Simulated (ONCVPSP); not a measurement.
# Pt: generating and testing an ONCV potential

Task: generate the file, and judge it by its errors in other configurations, its logarithmic derivatives, its ghosts and its cutoff.

Method: ONCVPSP 4.0.1.1 (patched build), PBE, scalar-relativistic.

**1. Starting point**

The settings as typed:

```
element                 : platinum (Pt, Z = 78)
type                    : optimised norm-conserving Vanderbilt (ONCV)
frozen core             : [Kr] 4d10 4f14
valence charge          : 18
reference configuration : 5s2 5p6 5d9 6s1
partial waves           : 5s+6s: rc 1.34 bohr, ncon 4, nbas 7, qcut 6.1 1/bohr, 2 projectors; 5p: rc 1.65 bohr, ncon 4, nbas 8, qcut 10.1 1/bohr, 2 projectors, debl 1.6 Ha; 5d: rc 2.25 bohr, ncon 4, nbas 8, qcut 8 1/bohr, 3 projectors, debl 0.3 Ha
local potential         : polynomial inside 1.34 bohr (lpopt 5, dvloc0 0 Ha)
core correction         : not asked for
```

The outer shells as boxes (Hund's rule for the drawing; the calculation is spin-unpolarised):

```
[Kr] core
4d [↑↓][↑↓][↑↓][↑↓][↑↓]
4f [↑↓][↑↓][↑↓][↑↓][↑↓][↑↓][↑↓]
5s [↑↓]
5p [↑↓][↑↓][↑↓]
5d [↑↓][↑↓][↑↓][↑↓][↑ ]
6s [↑ ]
```

The nodes and maxima of the atom's own shells, from an earlier all-electron run, set the scale for the radii.

All-electron outer shells of the reference configuration (PBE, scalar-relativistic, ld1.x):

| shell | level (eV) | outermost node (bohr) | outermost maximum (bohr) |
| --- | --- | --- | --- |
| 5s | -101.82 | 0.49 | 0.87 |
| 4f | -70.08 | – | 0.38 |
| 5p | -56.02 | 0.53 | 0.98 |
| 5d | -6.14 | 0.57 | 1.26 |
| 6s | -5.66 | 1.14 | 2.38 |
| 6p | -0.84 | 1.36 | 3.69 |

**2. The generation run**

Contents of Pt.dat:

```
# ATOM AND REFERENCE CONFIGURATION
# atsym  z   nc   nv     iexc    psfile
  Pt 78.00   10    4        4      upf
#
#   n    l    f
    1    0    2.00
    2    0    2.00
    2    1    6.00
    3    0    2.00
    3    1    6.00
    3    2   10.00
    4    0    2.00
    4    1    6.00
    4    2   10.00
    4    3   14.00
    5    0    2.00
    5    1    6.00
    5    2    9.00
    6    0    1.00
#
# PSEUDOPOTENTIAL AND OPTIMIZATION
# lmax
    2
#
#   l,   rc,      ep,       ncon, nbas, qcut
    0    1.34    0.00    4    7    6.10
    1    1.65    0.00    4    8   10.10
    2    2.25    0.00    4    8    8.00
#
# LOCAL POTENTIAL
# lloc, lpopt,  rc(5),   dvloc0
    4    5    1.34    0.00
#
# VANDERBILT-KLEINMAN-BYLANDER PROJECTORs
# l, nproj, debl
    0    2    0.50
    1    2    1.60
    2    3    0.30
#
# MODEL CORE CHARGE
# icmod, fcfact, rcfact
    0    0.00    0.00
#
# LOG DERIVATIVE ANALYSIS
# epsh1, epsh2, depsh
   -5.00    5.00    0.04
#
# OUTPUT GRID
# rlmax, drl
    6.00    0.01
#
# TEST CONFIGURATIONS
# ncnf
    4
# nvcnf
#   n    l    f
    4
    5    0    2.00
    5    1    6.00
    5    2    9.00
    6    0    0.00
#
    4
    5    0    2.00
    5    1    6.00
    5    2    8.00
    6    0    0.00
#
    4
    5    0    2.00
    5    1    6.00
    5    2    7.00
    6    0    0.00
#
    4
    5    0    2.00
    5    1    6.00
    5    2    6.00
    6    0    0.00
#
```

Launch:

```console
$ oncvpsp.x < Pt.dat > Pt.out
```

What the program wrote to Pt.out (without the consistency checks and plot data):

```text
ONCVPSP  (Optimized Norm-Conservinng Vanderbilt PSeudopotential)
scalar-relativistic version 4.0.1.1, modified

#   n    l    f        energy (Ha)
    1    0    2.00    -2.8825898E+03
    2    0    2.00    -5.0638549E+02
    2    1    6.00    -4.3878888E+02
    3    0    2.00    -1.1894639E+02
    3    1    6.00    -9.9265241E+01
    3    2   10.00    -7.7944108E+01
    4    0    2.00    -2.5560096E+01
    4    1    6.00    -1.9107263E+01
    4    2   10.00    -1.1275922E+01
    4    3   14.00    -2.5752918E+00
    5    0    2.00    -3.7417935E+00
    5    1    6.00    -2.0586542E+00
    5    2    9.00    -2.2568882E-01
    6    0    1.00    -2.0797764E-01

Reference configufation results
  iterations    29
  all-electron total energy (Ha)   -1.84135155D+04

Begin loop to  construct optimized pseudo wave functions
and semi-local pseudopoentials for all angular momenta

Calculating optimized projector #   1

 for l=   0

    Fraction of norm inside rc  0.890149
    Optimizing pswf for qcut=   6.09 a_B^-1,  ecut=  18.54 Ha
    Residual kinetic energy error=  9.05D-03 Ha

    Energy error per electron        Cutoff
         Ha          eV             Ha
         0.01000     0.27211       18.27
         0.00100     0.02721       60.78
         0.00010     0.00272       74.11
         0.00001     0.00027      108.05

Calculating optimized projector #   2

 for l=   0

    Fraction of norm inside rc  0.040257
    Optimizing pswf for qcut=   6.09 a_B^-1,  ecut=  18.54 Ha
    Residual kinetic energy error=  2.88D-03 Ha

    Energy error per electron        Cutoff
         Ha          eV             Ha
         0.01000     0.27211       14.40
         0.00100     0.02721       23.39
         0.00010     0.00272       66.99
         0.00001     0.00027       83.87

WARNING wellstate: negative energy specified for n= 6 l=  1
WARNING scattering state with energy  0.25000000
WARNING will be used for the first projector

   Wellstate for l =  1  n =  6
     eigenvalue =   0.2500
     asymptotic potential =   0.7500
     half-point radius =  3.5500

Calculating optimized projector #   1

 for l=   1

    Fraction of norm inside rc  0.914741
    Optimizing pswf for qcut=  10.11 a_B^-1,  ecut=  51.07 Ha
    Residual kinetic energy error=  2.67D-08 Ha

    Energy error per electron        Cutoff
         Ha          eV             Ha
         0.01000     0.27211       16.46
         0.00100     0.02721       28.18
         0.00010     0.00272       34.62
         0.00001     0.00027       39.75

Calculating optimized projector #   2

 for l=   1

    Fraction of norm inside rc  0.072269
    Optimizing pswf for qcut=  10.11 a_B^-1,  ecut=  51.07 Ha
    Residual kinetic energy error=  1.58D-08 Ha

    Energy error per electron        Cutoff
         Ha          eV             Ha
         0.01000     0.27211        9.73
         0.00100     0.02721       25.39
         0.00010     0.00272       33.61
         0.00001     0.00027       39.67

   Wellstate for l =  2  n =  6
     eigenvalue =   0.0743
     asymptotic potential =   0.5743
     half-point radius = 20.8198

   Wellstate for l =  2  n =  7
     eigenvalue =   0.3743
     asymptotic potential =   0.8743
     half-point radius = 11.1956

Calculating optimized projector #   1

 for l=   2

    Fraction of norm inside rc  0.808698
    Optimizing pswf for qcut=   8.00 a_B^-1,  ecut=  31.99 Ha
    Residual kinetic energy error=  5.17D-09 Ha

    Energy error per electron        Cutoff
         Ha          eV             Ha
         0.01000     0.27211       14.35
         0.00100     0.02721       18.54
         0.00010     0.00272       22.05
         0.00001     0.00027       25.03

Calculating optimized projector #   2

 for l=   2

    Fraction of norm inside rc  0.012766
    Optimizing pswf for qcut=   8.00 a_B^-1,  ecut=  31.99 Ha
    Residual kinetic energy error=  1.16D-10 Ha

    Energy error per electron        Cutoff
         Ha          eV             Ha
         0.01000     0.27211        6.08
         0.00100     0.02721       11.53
         0.00010     0.00272       16.18
         0.00001     0.00027       20.17

Calculating optimized projector #   3

 for l=   2

    Fraction of norm inside rc  0.041689
    Optimizing pswf for qcut=   8.00 a_B^-1,  ecut=  31.99 Ha
    Residual kinetic energy error=  8.40D-10 Ha

    Energy error per electron        Cutoff
         Ha          eV             Ha
         0.01000     0.27211        9.84
         0.00100     0.02721       14.82
         0.00010     0.00272       19.04
         0.00001     0.00027       22.65

Construct Vanderbilt / Kleinmman-Bylander projectors

B matrix Hermiticity error, ll=   0
   1   2    5.9248E-04

  Orthonormal projector coefficients  1.5655E+01  3.7049E+00

B matrix Hermiticity error, ll=   1
   1   2    3.6346E-04

  Orthonormal projector coefficients  8.1243E+00  1.1867E+00

B matrix Hermiticity error, ll=   2
   1   2    8.7548E-06
   1   3   -3.5141E-05
   2   3    2.6258E-06

  Orthonormal projector coefficients  5.8424E+00  1.6252E+00  6.0971E-01

Pseudoatom total energy -120.205072

Diagnostic tests using Vanderbilt-Kleinman-Bylander pseudopotentials
  1 or more projectors used as specified by nproj input data

   l    rcore       rmatch      e in        delta e   norm test  slope test

   0   1.3413432   1.3820693  -3.7417935  -0.0000002   1.0002487   1.0002521
   0   1.3413432   1.3820693  -0.2079776   0.0000108   1.0000927   1.0000773

   1   1.6537477   1.7039590  -2.0586542   0.0000019   1.0001995   1.0002043
   1   1.6537477   1.7039590   0.2500000   0.0000294   1.0003823   1.0003823

   2   2.2571698   2.3257024  -0.2256888   0.0000426   1.0000793   1.0001761
   2   2.2571698   2.3257024   0.0743112   0.0000512   1.0001779   1.0001779
   2   2.2571698   2.3257024   0.3743112   0.0000415   1.0002311   1.0002311

 Testing for bound ghosts
   n   l    E NL Schr. Eq   E Basis Diag.   E Cutoff

   1   0       -3.741794       -3.741781    105.48
   2   0       -0.207967       -0.072389    105.48

   2   1       -2.058652       -2.058650    111.27

   3   2       -0.225646       -0.225310     87.11

 Testing for highly-localized positive-energy ghosts
       l    <radius>/rc     E Basis Diag.   E Cutoff

Test configuration 0

   n   l     f        eae           eps        diff
   1   0  2.0000-2882.58977367
   2   0  2.0000 -506.38549181
   2   1  6.0000 -438.78887724
   3   0  2.0000 -118.94638657
   3   1  6.0000  -99.26524108
   3   2 10.0000  -77.94410828
   4   0  2.0000  -25.56009571
   4   1  6.0000  -19.10726267
   4   2 10.0000  -11.27592159
   4   3 14.0000   -2.57529182
   5   0  2.0000   -3.74179352   -3.74179369   -1.72D-07
   5   1  6.0000   -2.05865417   -2.05865228    1.89D-06
   5   2  9.0000   -0.22568882   -0.22564626    4.26D-05
   6   0  1.0000   -0.20797764   -0.20796687    1.08D-05

    Total energies and differences
      AE_ref= -1.84135155D+04  AE_tst= -1.84135155D+04  dif=  0.00D+00
      PS_ref= -1.20205072D+02  PS_tst= -1.20205072D+02  dif= -1.51D-12
      PSP excitation error=  1.51D-12

Test configuration 1

   n   l     f        eae           eps        diff
   1   0  2.0000-2882.89240984
   2   0  2.0000 -506.68531004
   2   1  6.0000 -439.08875233
   3   0  2.0000 -119.24688898
   3   1  6.0000  -99.56574982
   3   2 10.0000  -78.24436605
   4   0  2.0000  -25.86106209
   4   1  6.0000  -19.40820667
   4   2 10.0000  -11.57675623
   4   3 14.0000   -2.87621042
   5   0  2.0000   -4.04436786   -4.04504790   -6.80D-04
   5   1  6.0000   -2.36315234   -2.36341382   -2.61D-04
   5   2  9.0000   -0.52566799   -0.52557969    8.83D-05

    Total energies and differences
      AE_ref= -1.84135155D+04  AE_tst= -1.84131776D+04  dif=  3.38D-01
      PS_ref= -1.20205072D+02  PS_tst= -1.19867059D+02  dif=  3.38D-01
      PSP excitation error= -1.28D-04

Test configuration 2

   n   l     f        eae           eps        diff
   1   0  2.0000-2883.36447650
   2   0  2.0000 -507.15873813
   2   1  6.0000 -439.56215014
   3   0  2.0000 -119.71931376
   3   1  6.0000 -100.03816843
   3   2 10.0000  -78.71701409
   4   0  2.0000  -26.33295258
   4   1  6.0000  -19.88008133
   4   2 10.0000  -12.04865177
   4   3 14.0000   -3.34775115
   5   0  2.0000   -4.51160619   -4.51212916   -5.23D-04
   5   1  6.0000   -2.82397749   -2.82430735   -3.30D-04
   5   2  8.0000   -0.95099938   -0.95087892    1.20D-04

    Total energies and differences
      AE_ref= -1.84135155D+04  AE_tst= -1.84124439D+04  dif=  1.07D+00
      PS_ref= -1.20205072D+02  PS_tst= -1.19133335D+02  dif=  1.07D+00
      PSP excitation error= -1.13D-04

Test configuration 3

   n   l     f        eae           eps        diff
   1   0  2.0000-2883.90083496
   2   0  2.0000 -507.69692379
   2   1  6.0000 -440.10034570
   3   0  2.0000 -120.25504433
   3   1  6.0000 -100.57389057
   3   2 10.0000  -79.25320425
   4   0  2.0000  -26.86717748
   4   1  6.0000  -20.41421329
   4   2 10.0000  -12.58272502
   4   3 14.0000   -3.88099001
   5   0  2.0000   -5.03602414   -5.03660852   -5.84D-04
   5   1  6.0000   -3.33861310   -3.33922624   -6.13D-04
   5   2  7.0000   -1.42458938   -1.42441766    1.72D-04

    Total energies and differences
      AE_ref= -1.84135155D+04  AE_tst= -1.84112599D+04  dif=  2.26D+00
      PS_ref= -1.20205072D+02  PS_tst= -1.17949284D+02  dif=  2.26D+00
      PSP excitation error= -2.12D-04

Test configuration 4

   n   l     f        eae           eps        diff
   1   0  2.0000-2884.49199584
   2   0  2.0000 -508.29025247
   2   1  6.0000 -440.69374360
   3   0  2.0000 -120.84419384
   3   1  6.0000 -101.16302978
   3   2 10.0000  -79.84308193
   4   0  2.0000  -27.45362666
   4   1  6.0000  -21.00046799
   4   2 10.0000  -13.16880833
   4   3 14.0000   -4.46567544
   5   0  2.0000   -5.60673301   -5.60767848   -9.45D-04
   5   1  6.0000   -3.89641937   -3.89757126   -1.15D-03
   5   2  6.0000   -1.93775392   -1.93748494    2.69D-04

    Total energies and differences
      AE_ref= -1.84135155D+04  AE_tst= -1.84095822D+04  dif=  3.93D+00
      PS_ref= -1.20205072D+02  PS_tst= -1.16271354D+02  dif=  3.93D+00
      PSP excitation error= -4.31D-04
```


The projector energies used in the p channel were -2.059, 0.250 Ha; the program set a typed value aside.

Partial waves on a coarse radial grid (AE all-electron, PS pseudo):

| r (bohr) | 5p AE | 5p PS | 5s AE | 5s PS |
| --- | --- | --- | --- | --- |
| 0.113 | 0.3450 | 0.0298 | 0.3694 | 0.1506 |
| 0.225 | -0.0849 | 0.1167 | -0.1424 | 0.3147 |
| 0.338 | -0.5936 | 0.2569 | -0.6791 | 0.4947 |
| 0.450 | -0.3518 | 0.4352 | -0.2392 | 0.6728 |
| 0.563 | 0.1805 | 0.6326 | 0.4486 | 0.8366 |
| 0.675 | 0.6499 | 0.8173 | 0.9465 | 0.9734 |
| 0.788 | 0.9540 | 0.9639 | 1.1868 | 1.0744 |
| 0.900 | 1.0939 | 1.0499 | 1.2238 | 1.1182 |
| 1.013 | 1.1136 | 1.0697 | 1.1378 | 1.0862 |
| 1.125 | 1.0569 | 1.0298 | 0.9940 | 0.9810 |
| 1.238 | 0.9580 | 0.9460 | 0.8316 | 0.8306 |
| 1.350 | 0.8429 | 0.8392 | 0.6770 | 0.6769 |
| 1.463 | 0.7248 | 0.7241 | 0.5388 | 0.5387 |
| 1.575 | 0.6144 | 0.6142 | 0.4233 | 0.4231 |
| 1.688 | 0.5139 | 0.5138 | 0.3279 | 0.3278 |
| 1.800 | 0.4267 | 0.4266 | 0.2524 | 0.2523 |
| 1.913 | 0.3513 | 0.3513 | 0.1925 | 0.1924 |
| 2.025 | 0.2882 | 0.2882 | 0.1464 | 0.1463 |
| 2.138 | 0.2350 | 0.2350 | 0.1105 | 0.1105 |
| 2.250 | 0.1914 | 0.1913 | 0.0834 | 0.0834 |
| 2.363 | 0.1551 | 0.1550 | 0.0626 | 0.0626 |
| 2.475 | 0.1256 | 0.1256 | 0.0470 | 0.0469 |
| 2.588 | 0.1014 | 0.1013 | 0.0351 | 0.0351 |
| 2.700 | 0.0818 | 0.0818 | 0.0262 | 0.0262 |
| 2.813 | 0.0658 | 0.0658 | 0.0195 | 0.0195 |
| 2.925 | 0.0530 | 0.0530 | 0.0146 | 0.0145 |

**3. Transferability, from the output's test configurations**

Energies count from the reference configuration 5s2 5p6 5d9 6s1; the error is all-electron less pseudo.

| valence configuration | charge | ΔE all-electron (eV) | error AE − PS (meV) |
| --- | --- | --- | --- |
| 5s2 5p6 5d9 6s0 | +1 | 9.194 | -3.5 |
| 5s2 5p6 5d8 6s0 | +2 | 29.160 | -3.1 |
| 5s2 5p6 5d7 6s0 | +3 | 61.377 | -5.8 |
| 5s2 5p6 5d6 6s0 | +4 | 107.030 | -12 |

**4. Scattering by logarithmic derivatives**

Taken from the files of the generation run. The phase is arctan(r·R′/R) of the radial function R, unwrapped, with energies in Ha. A pole is an energy at which the radial function vanishes at the test radius. The pseudo phase is shifted by a multiple of π to meet the all-electron one at the reference energy. Levels narrower than the energy grid can be missing from the poles. The last column is the largest difference on the grid between −0.5 and +0.5 Ha.

```tsv
channel	radius (bohr)	reference (Ha)	poles AE	poles PS	window around the reference with phases within 0.05 rad (Ha)	largest difference near zero (rad)
s	1.36	-0.21	-2.48	-2.48	the whole range	0.000
p	1.67	-2.06	-1.45	-1.45	the whole range	0.000
d	2.28	-0.23	0.14, 4.49	0.14, 4.49	the whole range	0.000
```

Phases (rad) along the scan:

| E (Ha) | d AE | d PS | p AE | p PS |
| --- | --- | --- | --- | --- |
| -4.96 | 1.409 | 1.409 | 1.264 | 1.264 |
| -4.48 | 1.398 | 1.398 | 1.221 | 1.221 |
| -4.00 | 1.386 | 1.386 | 1.153 | 1.153 |
| -3.52 | 1.371 | 1.371 | 1.025 | 1.025 |
| -3.04 | 1.351 | 1.351 | 0.685 | 0.685 |
| -2.56 | 1.325 | 1.325 | -0.474 | -0.474 |
| -2.08 | 1.286 | 1.286 | -1.290 | -1.290 |
| -1.60 | 1.222 | 1.222 | -1.529 | -1.529 |
| -1.12 | 1.082 | 1.082 | -1.645 | -1.645 |
| -0.64 | 0.461 | 0.461 | -1.726 | -1.726 |
| -0.16 | -1.306 | -1.305 | -1.800 | -1.800 |
| 0.32 | -1.663 | -1.663 | -1.884 | -1.884 |
| 0.80 | -1.865 | -1.865 | -1.997 | -1.997 |
| 1.28 | -2.219 | -2.219 | -2.177 | -2.177 |
| 1.76 | -3.347 | -3.347 | -2.516 | -2.516 |
| 2.24 | -4.216 | -4.216 | -3.140 | -3.142 |
| 2.72 | -4.464 | -4.464 | -3.788 | -3.790 |
| 3.20 | -4.573 | -4.573 | -4.147 | -4.149 |
| 3.68 | -4.638 | -4.638 | -4.332 | -4.334 |
| 4.16 | -4.685 | -4.685 | -4.440 | -4.441 |
| 4.64 | -4.724 | -4.724 | -4.510 | -4.512 |

**5. Convergence and ghost test**

From the same output: the cutoffs (Ha) at which the residual kinetic energy of the hardest occupied pseudo-wave falls to 1 and 0.1 mHa per electron are 61 Ha and 74 Ha.

The program's own ghost test: no bound ghost flagged; no localised positive-energy state flagged.

Cutoff (Ha) at which the first wave of each channel reaches a given error (Ha per electron):

| error | s | p | d |
| --- | --- | --- | --- |
| 1.0e-02 | 18.3 | 16.5 | 14.3 |
| 3.2e-03 | 35.7 | 23.8 | 16.5 |
| 1.0e-03 | 60.8 | 28.2 | 18.5 |
| 3.2e-04 | 67.9 | 31.6 | 20.4 |
| 1.0e-04 | 74.1 | 34.6 | 22.1 |
| 3.2e-05 | 93.9 | 37.2 | 23.6 |
| 1.0e-05 | 108.1 | 39.8 | 25.0 |

**6. Results**

| quantity | value |
| --- | --- |
| cutoffs for 1 and 0.1 mHa per electron, occupied waves | 61 Ha and 74 Ha |
| bound ghosts | none found |
| GHOST(+) flags | none at low energy |
| largest test error (AE − PS) | -12 meV, for 5s2 5p6 5d6 6s0 |
| largest phase difference near zero energy, channels read | 0.000 rad |
| projector energies reset by the program | p: -2.059, 0.250 Ha |

In words: The worst unpolarised test, 5s2 5p6 5d6 6s0, is off by 12 meV on 107.0 eV; by total energies transferability rates as good. The potential is hard: the looser tolerance needs 61 Ha. At the looser tolerance the 5s wave is the slowest; 5p needs 28 Ha. It is free of bound ghosts as far as tested. Near zero energy the phases of the channels with partial waves agree within 0.001 rad. 

A run of the ONCVPSP calculation behind this took 4.3 s of wall time on one thread of Arm Neoverse V2. The machine was shared with other jobs.
